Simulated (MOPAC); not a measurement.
# CH4F3NSi (SMILES CN[Si](F)(F)F) at PM6-DH+

What is the adiabatic ionisation energy of CH4F3NSi at PM6-DH+? 

Program for the calculation: MOPAC 23.2.5.

2 further runs of the same task are left out: 2 set aside as unsound or not needed.

## Step 1: The structure to begin with

CH4F3NSi: 10 atoms, total charge 0, spin state singlet. SMILES: `CN[Si](F)(F)F`. All atoms were displaced at random from a relaxed shape. The run starts from this shape.

Bond lengths: C1–N2 1.460 Å, N2–Si3 1.669 Å, Si3–F4 1.600 Å, Si3–F5 1.567 Å, Si3–F6 1.573 Å, C1–H7 1.127 Å, C1–H8 1.076 Å, C1–H9 1.099 Å, N2–H10 0.993 Å. Some angles: C1–N2–Si3 124.6°, N2–Si3–F4 110.8°, N2–Si3–F5 108.7°, N2–Si3–F6 116.9°, F4–Si3–F5 108.8°, F4–Si3–F6 103.9°, F5–Si3–F6 107.3°, C1–N2–H10 115.7°, Si3–N2–H10 118.6°, N2–C1–H7 109.4°.

## Step 2: A structure relaxation at PM6-DH+

Contents of run.mop:

```
PM6-DH+ DISP MULLIK GNORM=0.01 GRADIENTS CYCLES=300 AUX(PRECISION=9) THREADS=1
CH4F3NSi optimise

C      0.180924 1    -1.046058 1     0.939911 1
N      0.621890 1     0.077921 1     0.119726 1
Si    -0.361258 1     0.937468 1    -0.919727 1
F     -1.157586 1    -0.049106 1    -1.896231 1
F      0.532012 1     1.892213 1    -1.783944 1
F     -1.490245 1     1.817458 1    -0.266735 1
H      0.943965 1    -1.873871 1     0.882062 1
H     -0.738066 1    -1.458542 1     0.561710 1
H      0.040989 1    -0.736846 1     1.984818 1
H      1.520282 1     0.443003 1     0.335315 1
```

Launch:

```sh
mopac run.mop
```

run.out:

```text
MOPAC v23.2.5
PM6-DH+ CALCULATION RESULTS
[...]
 *  GNORM      - EXIT WHEN GRADIENT NORM DROPS BELOW 0.010
[...]
           Empirical Formula: C H4 N Si F3  =    10 atoms
      MOLECULAR POINT GROUP   :   C1
[...]
 CYCLE:     1 TIME:   0.008 TIME LEFT:  2.00D  GRAD.:    59.664 HEAT: -297.3834
[...]
 CYCLE:    81 TIME:   0.008 TIME LEFT:  2.00D  GRAD.:     0.046 HEAT: -299.9112
[...]
     SCF FIELD WAS ACHIEVED
[...]
                              SUM =       -299.91117 KCAL/MOL = FINAL HEAT OF FORMATION
          TOTAL ENERGY            =      -1849.50982 EV
          ELECTRONIC ENERGY       =      -5006.59816 EV
          CORE-CORE REPULSION     =       3157.08834 EV
          COSMO AREA              =        122.80 SQUARE ANGSTROMS
          COSMO VOLUME            =        111.51 CUBIC ANGSTROMS
          GRADIENT NORM           =          0.04556          =       0.01441 PER ATOM
          IONIZATION POTENTIAL    =          9.920186 EV
          HOMO LUMO ENERGIES (EV) =         -9.920  0.583
          NO. OF FILLED LEVELS    =         19
          MOLECULAR WEIGHT        =        115.1300         POINT GROUP:  Cs
[...]
                             CARTESIAN COORDINATES
   1    C        0.156599998    -1.004533452     1.029744698
   2    N        0.630036889     0.057119463     0.108466378
   3   Si       -0.345261129     0.923106105    -0.961444000
   4    F       -1.073113564     0.007790812    -2.007522239
   5    F        0.478042738     1.979053403    -1.762416454
   6    F       -1.517141089     1.683014964    -0.247182317
   7    H        0.655038052    -1.966451531     0.810645927
   8    H       -0.933807927    -1.173166765     0.942750813
   9    H        0.363124769    -0.733312746     2.081209208
  10    H        1.636308824     0.216335591     0.186202556
           Empirical Formula: C H4 N Si F3  =    10 atoms
[...]
              NET ATOMIC CHARGES AND DIPOLE CONTRIBUTIONS
  ATOM NO.   TYPE          CHARGE      No. of ELECS.   s-Pop       p-Pop       d-Pop
    1          C          -0.276488        4.2765     1.08283     3.19365
    2          N          -0.399125        5.3991     1.46391     3.93521
    3         Si           0.707768        3.2922     0.78861     0.95189     1.55173
    4          F          -0.244519        7.2445     1.93029     5.31423
    5          F          -0.239243        7.2392     1.92845     5.31079
    6          F          -0.244515        7.2445     1.93022     5.31430
    7          H           0.142278        0.8577     0.85772
    8          H           0.160244        0.8398     0.83976
    9          H           0.142301        0.8577     0.85770
   10          H           0.251299        0.7487     0.74870
 DIPOLE           X         Y         Z       TOTAL
 POINT-CHG.     1.855    -2.384     2.756     4.090
 HYBRID         0.045     0.316    -0.293     0.433
 SUM            1.900    -2.069     2.464     3.736
[...]
 * JOB ENDED NORMALLY *
[...]
```

It took 0.36 s on 1 thread of Intel Xeon Platinum 8488C (Sapphire Rapids), shared host.

The path in brief:

```tsv
step	energy from the first frame kept (eV)	largest force (eV/Å)
0	0.0000	1.4948
4	-0.0892	0.4774
8	-0.1032	0.1449
12	-0.1045	0.0384
16	-0.1050	0.0118
20	-0.1054	0.0244
24	-0.1060	0.0195
28	-0.1074	0.0476
32	-0.1079	0.0132
36	-0.1081	0.0106
40	-0.1082	0.0156
44	-0.1083	0.0333
48	-0.1087	0.0099
52	-0.1089	0.0133
56	-0.1094	0.0149
60	-0.1095	0.0290
64	-0.1096	0.0068
68	-0.1096	0.0142
72	-0.1096	0.0030
76	-0.1096	0.0253
80	-0.1096	0.0010
```

After the run. Bond lengths: C1–N2 1.483 Å, N2–Si3 1.687 Å, Si3–F4 1.569 Å, Si3–F5 1.560 Å, Si3–F6 1.569 Å, C1–H7 1.105 Å, C1–H8 1.107 Å, C1–H9 1.105 Å, N2–H10 1.022 Å. Some angles: C1–N2–Si3 125.2°, N2–Si3–F4 113.1°, N2–Si3–F5 111.6°, N2–Si3–F6 113.1°, F4–Si3–F5 107.3°, F4–Si3–F6 103.9°, F5–Si3–F6 107.5°, C1–N2–H10 112.2°, Si3–N2–H10 122.5°, N2–C1–H7 110.8°.

## Step 3: The doublet cation: a structure relaxation at PM6-DH+

Contents of run.mop:

```
PM6-DH+ DISP DOUBLET CHARGE=1 UHF CYCLES=300 GNORM=0.05 THREADS=1 AUX(PRECISION=6)
PM6-DH+ optimise

C 0.156600 1 -1.004533 1 1.029745 1
N 0.630037 1 0.057119 1 0.108466 1
Si -0.345261 1 0.923106 1 -0.961444 1
F -1.073114 1 0.007791 1 -2.007522 1
F 0.478043 1 1.979053 1 -1.762416 1
F -1.517141 1 1.683015 1 -0.247182 1
H 0.655038 1 -1.966452 1 0.810646 1
H -0.933808 1 -1.173167 1 0.942751 1
H 0.363125 1 -0.733313 1 2.081209 1
H 1.636309 1 0.216336 1 0.186203 1
```

Launch:

```sh
mopac run.mop
```

run.out:

```text
MOPAC v23.2.5
PM6-DH+ CALCULATION RESULTS
[...]
 *  GNORM      - EXIT WHEN GRADIENT NORM DROPS BELOW 0.050
[...]
           Empirical Formula: C H4 N Si F3  =    10 atoms
      MOLECULAR POINT GROUP   :   Cs
[...]
          *                 WARNING                   *
          *                                           *
[...]
          *              END OF WARNING               *
          *                                           *
[...]
 CYCLE:     1 TIME:   0.008 TIME LEFT:  2.00D  GRAD.:   209.373 HEAT: -87.61432
[...]
 CYCLE:    30 TIME:   0.000 TIME LEFT:  2.00D  GRAD.:     0.033 HEAT: -99.86741
[...]
     SCF FIELD WAS ACHIEVED
[...]
                              SUM =        -99.86741 KCAL/MOL = FINAL HEAT OF FORMATION
          TOTAL ENERGY            =      -1840.83442 EV
          ELECTRONIC ENERGY       =      -4980.57512 EV
          CORE-CORE REPULSION     =       3139.74070 EV
          COSMO AREA              =        123.71 SQUARE ANGSTROMS
          COSMO VOLUME            =        112.69 CUBIC ANGSTROMS
          GRADIENT NORM           =          0.03251          =       0.01028 PER ATOM
          IONIZATION POTENTIAL    =         17.642216 EV
          ALPHA SOMO LUMO (EV)    =        -17.642 -5.390
          BETA  SOMO LUMO (EV)    =        -18.407 -7.537
          NO. OF ALPHA ELECTRONS  =         19
          NO. OF BETA  ELECTRONS  =         18
          MOLECULAR WEIGHT        =        115.1300         POINT GROUP:  Cs
[...]
              NET ATOMIC CHARGES AND DIPOLE CONTRIBUTIONS
  ATOM NO.   TYPE          CHARGE      No. of ELECS.   s-Pop       p-Pop       d-Pop
    1          C          -0.443824        4.4438     1.10064     3.34319
    2          N          -0.004610        5.0046     1.50327     3.50134
    3         Si           1.054562        2.9454     0.73641     0.81405     1.39498
    4          F          -0.203947        7.2039     1.92511     5.27884
    5          F          -0.204698        7.2047     1.92539     5.27930
    6          F          -0.204382        7.2044     1.92514     5.27924
    7          H           0.251503        0.7485     0.74850
    8          H           0.231619        0.7684     0.76838
    9          H           0.251934        0.7481     0.74807
   10          H           0.271842        0.7282     0.72816
 DIPOLE           X         Y         Z       TOTAL
 POINT-CHG.     3.570    -4.373     5.085     7.598
 HYBRID         0.423    -0.019     0.118     0.439
 SUM            3.992    -4.392     5.204     7.894
[...]
                    (S**2)  =    0.761022
[...]
 * JOB ENDED NORMALLY *
[...]
```

It took 0.16 s on 1 thread of Intel Xeon Platinum 8488C (Sapphire Rapids), shared host.

Steps, from the record of the run:

```tsv
step	energy from the first frame kept (eV)	largest force (eV/Å)
0	0.0000	6.6545
2	-0.4327	1.5894
4	-0.5151	0.7062
6	-0.5291	0.0986
8	-0.5301	0.0697
10	-0.5308	0.0329
12	-0.5312	0.0174
14	-0.5313	0.0083
16	-0.5313	0.0060
18	-0.5313	0.0052
20	-0.5313	0.0041
22	-0.5313	0.0029
24	-0.5313	0.0041
26	-0.5313	0.0019
28	-0.5313	0.0018
29	-0.5313	0.0007
```

After the run. Bond lengths: C1–N2 1.429 Å, N2–Si3 1.856 Å, Si3–F4 1.534 Å, Si3–F5 1.536 Å, Si3–F6 1.535 Å, C1–H7 1.128 Å, C1–H8 1.118 Å, C1–H9 1.128 Å, N2–H10 1.034 Å. Some angles: C1–N2–Si3 124.1°, N2–Si3–F4 108.3°, N2–Si3–F5 108.1°, N2–Si3–F6 108.4°, F4–Si3–F5 110.7°, F4–Si3–F6 110.6°, F5–Si3–F6 110.7°, C1–N2–H10 114.6°, Si3–N2–H10 121.3°, N2–C1–H7 112.5°.

## Step 4: Outcome

Level: PM6-DH+.

| quantity | value |
| --- | --- |
| run 1, PM6-DH+: total energy at the end | -67.96823 Eh |
| run 1, PM6-DH+: dipole moment | 3.74 D |
| run 1, PM6-DH+: HOMO energy | -9.92 eV |
| run 1, PM6-DH+: LUMO energy | 0.58 eV |
| run 1, PM6-DH+: HOMO–LUMO gap | 10.50 eV |
| run 1, PM6-DH+: dispersion energy | -2.07 kJ/mol |
| run 1, PM6-DH+: heat of formation | -299.9 kcal/mol |
| doublet cation: total energy at the end | -67.64942 Eh |
| doublet cation: HOMO energy (over α and β) | -17.64 eV |
| doublet cation: LUMO energy (over α and β) | -7.54 eV |
| doublet cation: dispersion energy | -2.14 kJ/mol |
| doublet cation: heat of formation | -99.9 kcal/mol |
| doublet cation: ⟨S²⟩ | 0.761 |
| adiabatic ionisation energy (to the doublet cation, no zero-point term) | 8.675 eV |

What this shows: The adiabatic ionisation energy (to the doublet cation, no zero-point term) is 8.67 eV (837 kJ/mol). The optimisation (run 1, PM6-DH+) took 80 steps and changed the energy by -0.110 eV. The optimisation (doublet cation) took 29 steps and changed the energy by -0.531 eV.
